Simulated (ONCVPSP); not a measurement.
# Pseudopotential generation for Ga: ONCV, PBEsol

Do these settings give a usable potential? It is generated, then checked for transferability, scattering, ghosts and hardness.

Method: ONCVPSP 4.0.1.1 (patched build), PBEsol, scalar-relativistic.

## (1) The atom and the settings

The settings as typed:

```json
{
  "element": "gallium (Ga, Z = 31)",
  "type": "optimised norm-conserving Vanderbilt (ONCV)",
  "frozen core": "[Ar]",
  "valence charge": "13",
  "reference configuration": "3d10 4s2 4p1",
  "partial waves": "4s: rc 1.55 bohr, ncon 4, nbas 7, qcut 4 1/bohr, 3 projectors, debl 2.7 Ha; 4p: rc 2.55 bohr, ncon 4, nbas 9, qcut 3.5 1/bohr, 3 projectors, debl 3.2 Ha; 3d: rc 0.65 bohr, ncon 4, nbas 7, qcut 15.3 1/bohr, local",
  "local potential": "the d channel",
  "core correction": "Teter function, fcfact 5.25, rcfact 1.5"
}
```

An earlier all-electron run gives the scale for the radii.

All-electron outer shells of the reference configuration (PBEsol, scalar-relativistic, ld1.x):

```tsv
shell	level (eV)	outermost node (bohr)	outermost maximum (bohr)
3s	-147.78	0.27	0.56
3p	-98.68	0.24	0.56
3d	-19.16	–	0.53
4s	-8.96	0.81	1.90
4p	-2.57	0.87	2.53
```

## (2) Generation

File Ga.dat:

```
# ATOM AND REFERENCE CONFIGURATION
# atsym  z   nc   nv     iexc    psfile
  Ga 31.00    5    3  -116133      upf
#
#   n    l    f
    1    0    2.00
    2    0    2.00
    2    1    6.00
    3    0    2.00
    3    1    6.00
    3    2   10.00
    4    0    2.00
    4    1    1.00
#
# PSEUDOPOTENTIAL AND OPTIMIZATION
# lmax
    2
#
#   l,   rc,      ep,       ncon, nbas, qcut
    0    1.55    0.00    4    7    4.00
    1    2.55    0.00    4    9    3.50
    2    0.65    0.00    4    7   15.30
#
# LOCAL POTENTIAL
# lloc, lpopt,  rc(5),   dvloc0
    2    5    0.65    0.00
#
# VANDERBILT-KLEINMAN-BYLANDER PROJECTORs
# l, nproj, debl
    0    3    2.70
    1    3    3.20
    2    0    2.40
#
# MODEL CORE CHARGE
# icmod, fcfact, rcfact
    3    5.25    1.50
#
# LOG DERIVATIVE ANALYSIS
# epsh1, epsh2, depsh
   -2.00    5.00    0.02
#
# OUTPUT GRID
# rlmax, drl
    6.00    0.01
#
# TEST CONFIGURATIONS
# ncnf
    4
# nvcnf
#   n    l    f
    3
    3    2   10.00
    4    0    2.00
    4    1    0.00
#
    3
    3    2   10.00
    4    0    1.00
    4    1    0.00
#
    3
    3    2   10.00
    4    0    0.00
    4    1    0.00
#
    3
    3    2    9.00
    4    0    2.00
    4    1    1.00
#
```

On the command line:

```bash
oncvpsp.x < Ga.dat > Ga.out
```

The output, Ga.out (without the consistency checks and plot data):

```text
ONCVPSP  (Optimized Norm-Conservinng Vanderbilt PSeudopotential)
scalar-relativistic version 4.0.1.1, modified

#   n    l    f        energy (Ha)
    1    0    2.00    -3.7561965E+02
    2    0    2.00    -4.6348649E+01
    2    1    6.00    -4.0359209E+01
    3    0    2.00    -5.4307204E+00
    3    1    6.00    -3.6264969E+00
    3    2   10.00    -7.0419174E-01
    4    0    2.00    -3.2937413E-01
    4    1    1.00    -9.4479440E-02

Reference configufation results
  iterations    32
  all-electron total energy (Ha)   -1.94245904D+03

Begin loop to  construct optimized pseudo wave functions
and semi-local pseudopoentials for all angular momenta

   Wellstate for l =  0  n =  6
     eigenvalue =   2.3706
     asymptotic potential =   2.8706
     half-point radius =  3.6272

   Wellstate for l =  0  n =  7
     eigenvalue =   5.0706
     asymptotic potential =   5.5706
     half-point radius =  3.3521

Calculating optimized projector #   1

 for l=   0

    Fraction of norm inside rc  0.181891
    Optimizing pswf for qcut=   4.00 a_B^-1,  ecut=   7.99 Ha
    Residual kinetic energy error=  5.46D-04 Ha

    Energy error per electron        Cutoff
         Ha          eV             Ha
         0.01000     0.27211        4.79
         0.00100     0.02721        7.28
         0.00010     0.00272       37.60
         0.00001     0.00027       53.18

Calculating optimized projector #   2

 for l=   0

    Fraction of norm inside rc  0.100050
    Optimizing pswf for qcut=   4.00 a_B^-1,  ecut=   7.99 Ha
    Residual kinetic energy error=  1.59D-02 Ha

    Energy error per electron        Cutoff
         Ha          eV             Ha
         0.01000     0.27211       14.83
         0.00100     0.02721       63.22
         0.00010     0.00272       75.06
         0.00001     0.00027      100.54

Calculating optimized projector #   3

 for l=   0

    Fraction of norm inside rc  0.066197
    Optimizing pswf for qcut=   4.00 a_B^-1,  ecut=   7.99 Ha
    Residual kinetic energy error=  1.04D-01 Ha

    Energy error per electron        Cutoff
         Ha          eV             Ha
         0.01000     0.27211       15.77
         0.00100     0.02721       85.12
         0.00010     0.00272      101.83
         0.00001     0.00027      134.74

   Wellstate for l =  1  n =  7
     eigenvalue =   3.1055
     asymptotic potential =   3.6055
     half-point radius =  4.6089

   Wellstate for l =  1  n =  8
     eigenvalue =   6.3055
     asymptotic potential =   6.8055
     half-point radius =  4.0457

Calculating optimized projector #   1

 for l=   1

    Fraction of norm inside rc  0.334578
    Optimizing pswf for qcut=   3.50 a_B^-1,  ecut=   6.12 Ha
    Residual kinetic energy error=  3.10D-05 Ha

    Energy error per electron        Cutoff
         Ha          eV             Ha
         0.01000     0.27211        1.32
         0.00100     0.02721        2.22
         0.00010     0.00272        4.64
         0.00001     0.00027       16.49

Calculating optimized projector #   2

 for l=   1

    Fraction of norm inside rc  0.177336
    Optimizing pswf for qcut=   3.50 a_B^-1,  ecut=   6.12 Ha
    Residual kinetic energy error=  1.61D-02 Ha

    Energy error per electron        Cutoff
         Ha          eV             Ha
         0.01000     0.27211        6.71
         0.00100     0.02721       22.85
         0.00010     0.00272       50.95
         0.00001     0.00027       58.93

Calculating optimized projector #   3

 for l=   1

    Fraction of norm inside rc  0.143464
    Optimizing pswf for qcut=   3.50 a_B^-1,  ecut=   6.12 Ha
    Residual kinetic energy error=  4.37D-01 Ha

    Energy error per electron        Cutoff
         Ha          eV             Ha
         0.01000     0.27211       12.04
         0.00100     0.02721       17.60
         0.00010     0.00272       39.20
         0.00001     0.00027       56.38

Calculating optimized projector #   1

 for l=   2

    Fraction of norm inside rc  0.438818
    Optimizing pswf for qcut=  15.31 a_B^-1,  ecut= 117.12 Ha
    Residual kinetic energy error=  3.00D-02 Ha

    Energy error per electron        Cutoff
         Ha          eV             Ha
         0.01000     0.27211      197.94
         0.00100     0.02721      389.56
         0.00010     0.00272      452.94
         0.00001     0.00027      720.07

Construct Vanderbilt / Kleinmman-Bylander projectors

B matrix Hermiticity error, ll=   0
   1   2   -1.3891E-04
   1   3    2.7399E-04
   2   3    1.3915E-04

  Orthonormal projector coefficients -6.1058E+01  2.2889E+01  1.9750E+00

B matrix Hermiticity error, ll=   1
   1   2    6.3767E-05
   1   3   -8.7452E-05
   2   3    1.7303E-04

  Orthonormal projector coefficients  1.5213E+01  2.5498E+00  6.2289E-01

Model core correction analysis
  based on d2Exc/dn_idn_j

d2excae - all-electron derivatives

   -3.043060D-02   -6.147932D-03   -2.484510D-03
   -6.147153D-03   -3.283828D-02   -2.472083D-02
   -2.484224D-03   -2.471605D-02   -2.958694D-02

d2excps - pseudofunction derivatives with no core correction

   -5.003775D-02   -6.584430D-03   -2.648544D-03
   -6.583569D-03   -3.344648D-02   -2.476155D-02
   -2.648286D-03   -2.475705D-02   -2.948216D-02

rms 2nd derivative error    6.542675E-03

rmatch, rhocmatch    0.7841   15.3904

Teter function model core charge with specified parameters

d2excps - pseudofunction derivatives with core correction

   -3.240604D-02   -5.847032D-03   -2.389568D-03
   -5.846379D-03   -3.303500D-02   -2.463078D-02
   -2.389304D-03   -2.462585D-02   -2.944107D-02

rms 2nd derivative error    6.813089E-04

Pseudoatom total energy  -78.252275

Diagnostic tests using Vanderbilt-Kleinman-Bylander pseudopotentials
  1 or more projectors used as specified by nproj input data

   l    rcore       rmatch      e in        delta e   norm test  slope test

   0   1.5507269   1.5978104  -0.3293741  -0.0000000   1.0000296   1.0000214
   0   1.5507269   1.5978104   2.3706259   0.0000112   1.0002571   1.0002571
   0   1.5507269   1.5978104   5.0706259   0.0000233   1.0003673   1.0003673

   1   2.5631010   2.6409222  -0.0944794  -0.0000001   1.0000061   1.0000234
   1   2.5631010   2.6409222   3.1055206   0.0000337   1.0001535   1.0001535
   1   2.5631010   2.6409222   6.3055206   0.0001181   1.0002042   1.0002042

   2   0.6513706   0.6711476  -0.7041917   0.0000820   1.0000217   0.9999636

 Testing for bound ghosts
   n   l    E NL Schr. Eq   E Basis Diag.   E Cutoff

       0                      -45.338778    107.99  WARNING - GHOST(-)
       0                       -4.625496    107.99  WARNING - GHOST(-)
   1   0       -0.329374       -0.304227    107.99

       1                       -2.777321     75.87  WARNING - GHOST(-)
   2   1       -0.094480       -0.088374     75.87

 Testing for highly-localized positive-energy ghosts
       l    <radius>/rc     E Basis Diag.   E Cutoff

       0        0.253454       13.132166    107.99  WARNING - GHOST(+)

Test configuration 0

   n   l     f        eae           eps        diff
   1   0  2.0000 -375.61965393
   2   0  2.0000  -46.34864928
   2   1  6.0000  -40.35920948
   3   0  2.0000   -5.43072042
   3   1  6.0000   -3.62649692
   3   2 10.0000   -0.70419174   -0.70410974    8.20D-05
   4   0  2.0000   -0.32937413   -0.32937417   -4.05D-08
   4   1  1.0000   -0.09447944   -0.09447955   -1.05D-07

    Total energies and differences
      AE_ref= -1.94245904D+03  AE_tst= -1.94245904D+03  dif=  0.00D+00
      PS_ref= -7.82522752D+01  PS_tst= -7.82522752D+01  dif=  1.99D-13
      PSP excitation error= -1.99D-13

Test configuration 1

   n   l     f        eae           eps        diff
   1   0  2.0000 -375.92733777
   2   0  2.0000  -46.65355864
   2   1  6.0000  -40.66447422
   3   0  2.0000   -5.73608184
   3   1  6.0000   -3.93199529
   3   2 10.0000   -1.00907077   -1.00827004    8.01D-04
   4   0  2.0000   -0.60131681   -0.60170691   -3.90D-04

    Total energies and differences
      AE_ref= -1.94245904D+03  AE_tst= -1.94225032D+03  dif=  2.09D-01
      PS_ref= -7.82522752D+01  PS_tst= -7.80434393D+01  dif=  2.09D-01
      PSP excitation error= -1.08D-04

Test configuration 2

   n   l     f        eae           eps        diff
   1   0  2.0000 -376.37605627
   2   0  2.0000  -47.09223196
   2   1  6.0000  -41.10399110
   3   0  2.0000   -6.17882276
   3   1  6.0000   -4.37474556
   3   2 10.0000   -1.44746884   -1.44334736    4.12D-03
   4   0  1.0000   -0.95668758   -0.95803504   -1.35D-03

    Total energies and differences
      AE_ref= -1.94245904D+03  AE_tst= -1.94147356D+03  dif=  9.85D-01
      PS_ref= -7.82522752D+01  PS_tst= -7.72657769D+01  dif=  9.86D-01
      PSP excitation error= -1.02D-03

Test configuration 3

psatom: WARNING lschvkbb convergence error n,l,iter=   2   1   4
ea(ii),et,emin,emax -1.028594E-01 -1.131453E-01 -1.131453E-01 -1.131453E-01
run_config: WARNING for fully non-local PS atom, stg. 1
 WARNING no output for configuration 4

Test configuration 4

   n   l     f        eae           eps        diff
   1   0  2.0000 -376.33193440
   2   0  2.0000  -47.09367464
   2   1  6.0000  -41.10126073
   3   0  2.0000   -6.11857165
   3   1  6.0000   -4.30653983
   3   2  9.0000   -1.35728092   -1.38202872   -2.47D-02
   4   0  2.0000   -0.71135253   -0.70812668    3.23D-03
   4   1  1.0000   -0.40894435   -0.40771252    1.23D-03

    Total energies and differences
      AE_ref= -1.94245904D+03  AE_tst= -1.94144070D+03  dif=  1.02D+00
      PS_ref= -7.82522752D+01  PS_tst= -7.72226771D+01  dif=  1.03D+00
      PSP excitation error= -1.13D-02
```

Wall time 5.8 s (1 thread of Neoverse-N1, shared host).

Partial waves on a coarse radial grid (AE all-electron, PS pseudo):

| r (bohr) | 4s AE | 4s PS |
| --- | --- | --- |
| 0.128 | 0.1824 | 0.0111 |
| 0.255 | 0.0107 | 0.0266 |
| 0.382 | -0.2495 | 0.0513 |
| 0.510 | -0.3127 | 0.0903 |
| 0.638 | -0.2196 | 0.1450 |
| 0.765 | -0.0574 | 0.2123 |
| 0.893 | 0.1197 | 0.2885 |
| 1.020 | 0.2808 | 0.3686 |
| 1.148 | 0.4167 | 0.4513 |
| 1.275 | 0.5226 | 0.5314 |
| 1.402 | 0.6014 | 0.6022 |
| 1.530 | 0.6566 | 0.6566 |
| 1.658 | 0.6912 | 0.6912 |
| 1.785 | 0.7089 | 0.7088 |
| 1.912 | 0.7131 | 0.7131 |
| 2.040 | 0.7066 | 0.7065 |
| 2.168 | 0.6916 | 0.6916 |
| 2.295 | 0.6706 | 0.6706 |
| 2.422 | 0.6450 | 0.6449 |
| 2.550 | 0.6159 | 0.6159 |
| 2.678 | 0.5847 | 0.5847 |
| 2.805 | 0.5526 | 0.5526 |
| 2.932 | 0.5201 | 0.5200 |
| 3.060 | 0.4873 | 0.4873 |
| 3.188 | 0.4551 | 0.4551 |
| 3.315 | 0.4241 | 0.4241 |

Densities times 4π (e/bohr³); a dash where the program caps the true core:

| r (bohr) | pseudo valence | true core | model core |
| --- | --- | --- | --- |
| 0.128 | 7.543 | – | 77.82 |
| 0.382 | 77.1 | 80.82 | 57.69 |
| 0.638 | 28.02 | 33.03 | 30.96 |
| 0.893 | 9.761 | 8.143 | 11.57 |
| 1.148 | 3.679 | 1.676 | 2.729 |
| 1.402 | 1.658 | 0.335 | 0.3245 |
| 1.658 | 0.89 | 0.06643 | 0.006462 |
| 1.912 | 0.5392 | 0.01354 | 0.001579 |
| 2.168 | 0.3471 | 0.002785 | 0.0004585 |
| 2.422 | 0.2306 | 0.0005908 | 2.396e-05 |
| 2.678 | 0.1547 | 0.0001257 | 5.619e-05 |
| 2.932 | 0.105 | 2.742e-05 | 1.045e-07 |
| 3.188 | 0.07152 | 5.97e-06 | 8.053e-06 |

## (3) Transferability, from the output's test configurations

1 test gave no usable energy difference (3d10 4s0 4p0).

The tests as a table, with energies relative to 3d10 4s2 4p1.

```csv
valence configuration,charge,ΔE all-electron (eV),error AE − PS (meV)
3d10 4s2 4p0,+1,5.680,-2.9
3d10 4s1 4p0,+2,26.816,-28
3d9 4s2 4p1,+1,27.709,-307
```

## (4) Logarithmic derivatives

Taken from the files of the generation run. The phase is arctan(r·R′/R) of the radial function R, unwrapped, with energies in Ha. A pole is an energy at which the radial function vanishes at the test radius. The pseudo phase is shifted by a multiple of π to meet the all-electron one at the reference energy. Levels narrower than the energy grid can be missing from the poles. The last column is the largest difference on the grid between −0.5 and +0.5 Ha.

| channel | radius (bohr) | reference (Ha) | poles AE | poles PS | window around the reference with phases within 0.05 rad (Ha) | largest difference near zero (rad) |
| --- | --- | --- | --- | --- | --- | --- |
| s | 1.57 | -0.33 | 3.90 | 3.90 | the whole range | 0.000 |
| p | 2.59 | -0.09 | 0.78, 4.54 | 0.78, 4.54 | the whole range | 0.000 |
| d | 0.66 | -0.70 | none | none | the whole range | 0.001 |

Phases (rad) along the scan:

| E (Ha) | d AE | d PS | p AE | p PS |
| --- | --- | --- | --- | --- |
| -1.98 | -0.654 | -0.651 | 1.307 | 1.308 |
| -1.62 | -0.745 | -0.744 | 1.264 | 1.264 |
| -1.26 | -0.828 | -0.828 | 1.193 | 1.193 |
| -0.90 | -0.903 | -0.903 | 1.054 | 1.054 |
| -0.54 | -0.970 | -0.970 | 0.667 | 0.667 |
| -0.18 | -1.030 | -1.029 | -0.546 | -0.546 |
| 0.18 | -1.083 | -1.083 | -1.263 | -1.263 |
| 0.54 | -1.132 | -1.130 | -1.487 | -1.487 |
| 0.90 | -1.175 | -1.173 | -1.609 | -1.609 |
| 1.26 | -1.215 | -1.211 | -1.717 | -1.717 |
| 1.62 | -1.250 | -1.246 | -1.874 | -1.874 |
| 1.98 | -1.283 | -1.278 | -2.304 | -2.304 |
| 2.34 | -1.313 | -1.306 | -3.728 | -3.728 |
| 2.70 | -1.340 | -1.332 | -4.337 | -4.337 |
| 3.06 | -1.366 | -1.357 | -4.509 | -4.509 |
| 3.42 | -1.389 | -1.379 | -4.590 | -4.590 |
| 3.78 | -1.411 | -1.399 | -4.641 | -4.641 |
| 4.14 | -1.432 | -1.419 | -4.678 | -4.678 |
| 4.50 | -1.451 | -1.436 | -4.709 | -4.709 |
| 4.86 | -1.469 | -1.453 | -4.739 | -4.739 |

## (5) Convergence and ghost test

From the same output: the cutoffs (Ha) at which the residual kinetic energy of the hardest occupied pseudo-wave falls to 1 and 0.1 mHa per electron are 390 Ha and 453 Ha.

The program's own ghost test: GHOST(-) flagged for s at -1233.7 eV, s at -125.9 eV, p at -75.6 eV; GHOST(+) flagged for s at 357.3 eV.

Cutoff (Ha) at which the first wave of each channel reaches a given error (Ha per electron):

| error | s | p | d |
| --- | --- | --- | --- |
| 1.0e-02 | 4.8 | 1.3 | 197.9 |
| 3.2e-03 | 6.0 | 1.7 | 346.4 |
| 1.0e-03 | 7.3 | 2.2 | 389.6 |
| 3.2e-04 | 12.1 | 2.8 | 420.2 |
| 1.0e-04 | 37.6 | 4.6 | 452.9 |
| 3.2e-05 | 47.5 | 6.1 | 572.0 |
| 1.0e-05 | 53.2 | 16.5 | 720.1 |

## (6) Results

| quantity | value |
| --- | --- |
| cutoffs for 1 and 0.1 mHa per electron, occupied waves | 390 Ha and 453 Ha |
| bound ghosts | s at -1233.73 eV, s at -125.87 eV, p at -75.57 eV |
| GHOST(+) flags | s at 357 eV |
| largest test error (AE − PS) | -307 meV, for 3d9 4s2 4p1 (1 test unsolved) |
| largest phase difference near zero energy, channels read | 0.001 rad |
| rms error of d²Exc/dn², without and with the model core | 6.54 and 0.68 mHa |

**Reading.** A bound ghost (s, p) makes it unfit for use: electrons can fall into a state that the atom doesn't have. The worst unpolarised test, 3d9 4s2 4p1, is off by 307 meV on 27.7 eV; by total energies transferability rates as poor. Of the tests 1 gave no usable energy difference, which is a warning in itself. It counts as very hard, with 390 Ha needed at the looser tolerance. At the looser tolerance the 3d wave is the slowest; 4s needs 7 Ha. Near zero energy the phases of the channels with partial waves agree within 0.001 rad. The program also flags highly localised states, GHOST(+) (s). All of this concerns the isolated atom, not yet a solid.
